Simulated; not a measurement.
# Li5Sn2: the cost of one run

Method: DFT PBE, scalar-relativistic, plane waves, PAW.

## 1. The structure to begin with

Symmetry: R-3m, No. 166, trigonal system. The conventional cell has a = 4.740 Å, b = 4.740 Å, c = 19.830 Å, α = 90.00°, β = 90.00°, γ = 120.00°. Around Li (site symmetry -3m) lie 8 Li at 2.87 to 2.93 Å. Around Li (site symmetry 3m) lie 4 Sn at 2.72 to 2.92 Å and 4 Li at 2.82 to 2.87 Å. Li (site symmetry 3m) has 5 Li at 2.82 to 2.93 Å and 3 Sn at 2.94 Å in its first shell of neighbours. Sn (site symmetry 3m) has 7 Li at 2.72 to 2.94 Å and 1 Sn at 2.88 Å in its first shell of neighbours.

As a file:

```xyz
7
Lattice="-2.3700 4.1050 0.0000 -4.7400 0.0000 0.0000 -2.3700 1.3683 6.6100" Properties=species:S:1:pos:R:3 pbc="T T T"
Li   -4.7400    2.7366    3.3050
Li   -7.1100    4.1050    4.1643
Li   -2.3700    1.3683    2.4457
Li   -4.7400    2.7366    0.3702
Li   -4.7400    2.7366    6.2398
Sn   -7.1100    4.1050    1.4416
Sn   -2.3700    1.3683    5.1684
```

The structure comes from the Crystallography Open Database.

## 2. Self-consistent density

input.yaml reads:

```yaml
crystal:
  lattice:
    - [-2.37, 4.104960414, 0.0]
    - [-4.74, 0.0, 0.0]
    - [-2.37, 1.368320138, 6.61]
  atoms:
    - { symbol: Li, position: [0.5, 0.5, 0.5] }
    - { symbol: Li, position: [0.79, 0.79, 0.63] }
    - { symbol: Li, position: [0.21, 0.21, 0.37] }
    - { symbol: Li, position: [0.648, 0.648, 0.056] }
    - { symbol: Li, position: [0.352, 0.352, 0.944] }
    - { symbol: Sn, position: [0.9273, 0.9273, 0.2181] }
    - { symbol: Sn, position: [0.0727, 0.0727, 0.7819] }
basis:
  ecutwfc: 500
  fft_grid_basis: typed
kpoints:
  mp_grid: { grid: [9, 9, 8] }
hamiltonian:
  xc: pbe
  pseudopotentials: { kind: paw }
scf:
  occupations: { method: gaussian, width: 0.05 }
output:
  forces: true
  stress: true
  eigenvalues: true
  bader: true
  write_density: true
  volumetric_format: npy
  elf: true
```

Started as:

```console
$ dft run input.yaml --threads 2 --pin off --max-ram 4096MiB --backend cpu --events-out ev --progress --plain --runs-dir out
```

What time and memory should one allow on 2 threads of Arm Neoverse N1, shared host?

About 92 s, with a peak of 0.86 GiB.
